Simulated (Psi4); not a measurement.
# CCSD(T)/def2-TZVPD (core potential, sweep point 7) run of RbLi (SMILES [Li][Rb])

What is the energy change on altering one bond length of RbLi at CCSD(T)/def2-TZVPD (core potential, sweep point 7)? 

The results are computed with Psi4 1.11.

## 1. The structure to begin with

RbLi has 2 atoms, charge 0, and is taken as a singlet. As SMILES, `[Li][Rb]`. The coordinates come from a PBE0-D4/def2-TZVP relaxation.

Bond lengths: Li1–Rb2 3.553 Å.

## 2. A single-point energy at CCSD(T)/def2-TZVPD (core potential, sweep point 7)

Input file job.py:

```python
import psi4

psi4.set_memory(1600000000)
psi4.set_num_threads(1)
psi4.core.set_output_file('lirb.out', False)

molecule = psi4.geometry("""
0 1
Li     0.00000000     0.00000000    -0.38051525
Rb     0.00000000     0.00000000     6.33385174
units au
symmetry c1
""")

psi4.set_options({
    'basis': 'def2-TZVPD',
    'puream': True,
    'scf_type': 'pk',
    'num_frozen_docc': 0,
})

energy_value = psi4.energy("ccsd(t)")
print(f'total energy {energy_value:.8f} hartree = {energy_value * 27.211386:.5f} eV')
for k, v in sorted(psi4.core.scalar_variables().items()):
    print(f'{k:45s} {v:18.10f}')
```

Launch:

```
$ python job.py
```

lirb.out:

```text
[...]
    !!!  WARNING: ECP capability is in beta. Please check occupations closely.  !!!
[...]
  Running in c1 symmetry.
[...]
  Nuclear repulsion =    4.021227919208509
[...]
  Multiplicity = 1
[...]
  Nalpha       = 6
  Nbeta        = 6
[...]
    Number of basis functions: 50
[...]
   @RHF iter   1:   -31.16884872825982   -6.01418e-01   3.60834e-03 ADIIS/DIIS
[...]
   @RHF iter  10:   -31.23359592720254   -9.27258e-12   4.30441e-09 DIIS
[...]
    Orbital Energies [Eh]
    ---------------------
    Doubly Occupied:
       1A     -2.439999     2A     -1.578493     3A     -0.810923
       4A     -0.810923     5A     -0.809644     6A     -0.147488
[...]
  @RHF Final Energy:   -31.23359592720254
   => Energetics <=
    Nuclear Repulsion Energy =              4.0212279192085090
    One-Electron Energy =                 -57.3147064181811174
    Two-Electron Energy =                  22.0598825717700677
    Total Energy =                        -31.2335959272025434
[...]
 Multipole Moments:
 ------------------------------------------------------------------------------------
     Multipole            Electronic (a.u.)      Nuclear  (a.u.)        Total (a.u.)
 ------------------------------------------------------------------------------------
 L = 1.  Multiply by 2.5417464519 to convert [e a0] to [Debye]
 Dipole X            :          0.0000000            0.0000000            0.0000000
 Dipole Y            :         -0.0000000            0.0000000           -0.0000000
 Dipole Z            :         16.0198873          -13.9937500            2.0261373
 Magnitude           :                                                    2.0261373
[...]
      * MP2 total energy                      =  -31.348865586381269
[...]
      * CCSD total energy                     =  -31.368194320737786
[...]
      * CCSD(T) total energy                  =  -31.370425484679743
```

On the terminal:

```text
total energy -31.37042548 hartree = -853.63276 eV
(T) CORRECTION ENERGY                              -0.0022311639
CC D1 DIAGNOSTIC                                    0.0532241189
CC D2 DIAGNOSTIC                                    0.3119118977
CC NEW D1 DIAGNOSTIC                                0.0532241189
CC T1 DIAGNOSTIC                                    0.0167232076
CCSD CORRELATION ENERGY                            -0.1345983935
CCSD DOUBLES ENERGY                                -0.1345983935
CCSD ITERATIONS                                    16.0000000000
CCSD OPPOSITE-SPIN CORRELATION ENERGY              -0.1125877650
CCSD SAME-SPIN CORRELATION ENERGY                  -0.0220106285
CCSD SINGLES ENERGY                                 0.0000000000
CCSD TOTAL ENERGY                                 -31.3681943207
CCSD(T) CORRELATION ENERGY                         -0.1368295575
CCSD(T) TOTAL ENERGY                              -31.3704254847
CURRENT CORRELATION ENERGY                         -0.1368295575
CURRENT ENERGY                                    -31.3704254847
CURRENT REFERENCE ENERGY                          -31.2335959272
DD SOLVATION ENERGY                                 0.0000000000
HF KINETIC ENERGY                                  15.0362437652
HF POTENTIAL ENERGY                               -46.2698396924
HF TOTAL ENERGY                                   -31.2335959272
HF VIRIAL RATIO                                     3.0772206420
MP2 CORRELATION ENERGY                             -0.1152696592
MP2 DOUBLES ENERGY                                 -0.1152696592
MP2 OPPOSITE-SPIN CORRELATION ENERGY               -0.0941284304
MP2 SAME-SPIN CORRELATION ENERGY                   -0.0211412287
MP2 SINGLES ENERGY                                 -0.0000000000
MP2 TOTAL ENERGY                                  -31.3488655864
NUCLEAR REPULSION ENERGY                            4.0212279192
ONE-ELECTRON ENERGY                               -57.3147064182
PCM POLARIZATION ENERGY                             0.0000000000
PE ENERGY                                           0.0000000000
SCF ITERATION ENERGY                              -31.2335959272
SCF ITERATIONS                                     10.0000000000
SCF TOTAL ENERGY                                  -31.2335959272
TWO-ELECTRON ENERGY                                22.0598825718
```

Wall time 7.8 s (1 thread of Intel Xeon at 2.70GHz, shared host); peak memory 0.25 GiB.

## 3. The distorted shape, same level

Input file run.py:

```python
import psi4

psi4.set_memory('1600 MB')
psi4.set_num_threads(1)
psi4.core.set_output_file('run.log', False)

molecule = psi4.geometry("""
0 1
Li     0.00000000     0.00000000    -5.75208066
Rb     0.00000000     0.00000000     6.33385174
units au
symmetry c1
""")

psi4.set_options(dict(basis='def2-TZVPD', reference='rhf', puream=True, scf_type='pk', num_frozen_docc=0))

e_tot = psi4.energy('ccsd(t)')
print('E =', round(e_tot, 9))
for k, v in sorted(psi4.core.scalar_variables().items()):
    print(f'{k:45s} {v:18.10f}')
```

Launch:

```
$ python run.py
```

run.log:

```text
[...]
    !!!  WARNING: ECP capability is in beta. Please check occupations closely.  !!!
[...]
  Running in c1 symmetry.
[...]
  Nuclear repulsion =    2.234002235524667
[...]
  Multiplicity = 1
[...]
  Nalpha       = 6
  Nbeta        = 6
[...]
    Number of basis functions: 50
[...]
   @RHF iter   1:   -31.07038476462895   -5.62569e-01   3.73834e-03 DIIS/ADIIS
[...]
   @RHF iter  10:   -31.20173834340854   -8.39933e-11   6.87013e-09 DIIS
[...]
    Orbital Energies [Eh]
    ---------------------
    Doubly Occupied:
       1A     -2.465633     2A     -1.612885     3A     -0.845227
       4A     -0.845227     5A     -0.843818     6A     -0.118833
[...]
  @RHF Final Energy:   -31.20173834340854
   => Energetics <=
    Nuclear Repulsion Energy =              2.2340022355246671
    One-Electron Energy =                 -53.4082373586065700
    Two-Electron Energy =                  19.9724967796733566
    Total Energy =                        -31.2017383434085431
[...]
 Multipole Moments:
 ------------------------------------------------------------------------------------
     Multipole            Electronic (a.u.)      Nuclear  (a.u.)        Total (a.u.)
 ------------------------------------------------------------------------------------
 L = 1.  Multiply by 2.5417464519 to convert [e a0] to [Debye]
 Dipole X            :         -0.0000000            0.0000000           -0.0000000
 Dipole Y            :          0.0000000            0.0000000            0.0000000
 Dipole Z            :         28.5735736          -25.1888997            3.3846739
 Magnitude           :                                                    3.3846739
[...]
      * MP2 total energy                      =  -31.316902865722351
[...]
      * CCSD total energy                     =  -31.344234449845288
[...]
      * CCSD(T) total energy                  =  -31.351150290896960
```

The script printed:

```text
E = -31.351150291
(T) CORRECTION ENERGY                              -0.0069158411
CC D1 DIAGNOSTIC                                    0.2429658303
CC D2 DIAGNOSTIC                                    0.6474837741
CC NEW D1 DIAGNOSTIC                                0.2429658303
CC T1 DIAGNOSTIC                                    0.0705222120
CCSD CORRELATION ENERGY                            -0.1424961064
CCSD DOUBLES ENERGY                                -0.1424961064
CCSD ITERATIONS                                    19.0000000000
CCSD OPPOSITE-SPIN CORRELATION ENERGY              -0.1213135374
CCSD SAME-SPIN CORRELATION ENERGY                  -0.0211825691
CCSD SINGLES ENERGY                                 0.0000000000
CCSD TOTAL ENERGY                                 -31.3442344498
CCSD(T) CORRELATION ENERGY                         -0.1494119475
CCSD(T) TOTAL ENERGY                              -31.3511502909
CURRENT CORRELATION ENERGY                         -0.1494119475
CURRENT ENERGY                                    -31.3511502909
CURRENT REFERENCE ENERGY                          -31.2017383434
DD SOLVATION ENERGY                                 0.0000000000
HF KINETIC ENERGY                                  14.9512349029
HF POTENTIAL ENERGY                               -46.1529732463
HF TOTAL ENERGY                                   -31.2017383434
HF VIRIAL RATIO                                     3.0869004163
MP2 CORRELATION ENERGY                             -0.1151645223
MP2 DOUBLES ENERGY                                 -0.1151645223
MP2 OPPOSITE-SPIN CORRELATION ENERGY               -0.0958917669
MP2 SAME-SPIN CORRELATION ENERGY                   -0.0192727555
MP2 SINGLES ENERGY                                 -0.0000000000
MP2 TOTAL ENERGY                                  -31.3169028657
NUCLEAR REPULSION ENERGY                            2.2340022355
ONE-ELECTRON ENERGY                               -53.4082373586
PCM POLARIZATION ENERGY                             0.0000000000
PE ENERGY                                           0.0000000000
SCF ITERATION ENERGY                              -31.2017383434
SCF ITERATIONS                                     10.0000000000
SCF TOTAL ENERGY                                  -31.2017383434
TWO-ELECTRON ENERGY                                19.9724967797
```

Wall time 7.8 s (1 thread of Intel Xeon at 2.70GHz, shared host); peak memory 0.25 GiB.

## 4. Summary of results

Level: CCSD(T)/def2-TZVPD (core potential, sweep point 7).

| quantity | value |
| --- | --- |
| first shape: total energy | -31.37043 Eh |
| first shape: HOMO energy (Hartree–Fock orbitals) | -4.01 eV |
| first shape: LUMO energy (Hartree–Fock orbitals) | -0.03 eV |
| first shape: HOMO–LUMO gap (Hartree–Fock orbitals) | 3.98 eV |
| first shape: correlation energy | -136.8 mEh |
| first shape: (T) correction | -2.23 mEh |
| first shape: T1 diagnostic | 0.017 |
| distorted shape: total energy | -31.35115 Eh |
| distorted shape: HOMO energy (Hartree–Fock orbitals) | -3.23 eV |
| distorted shape: LUMO energy (Hartree–Fock orbitals) | -0.69 eV |
| distorted shape: HOMO–LUMO gap (Hartree–Fock orbitals) | 2.54 eV |
| distorted shape: correlation energy | -149.4 mEh |
| distorted shape: (T) correction | -6.92 mEh |
| distorted shape: T1 diagnostic | 0.071 |
| energy change with the Li1–Rb2 bond stretched from 3.553 to 6.396 Å | 0.525 eV |

What this shows: One bond (distorted shape) is far stretched, which a spin-restricted single reference describes badly; perturbation theory on it can break down and give far too much correlation. With the Li1–Rb2 bond stretched from 3.553 to 6.396 Å the energy rises by 0.52 eV (50.6 kJ/mol). The first shape isn't relaxed at this level, so the change isn't measured from a minimum. A restricted reference can't describe the breaking bond well at this length. The triples (first shape) make up 1.6 % of the correlation energy. The T1 diagnostic (distorted shape) of 0.071 is above the customary mark for such species, so a single reference may not serve. The triples (distorted shape) make up 4.6 % of the correlation energy.
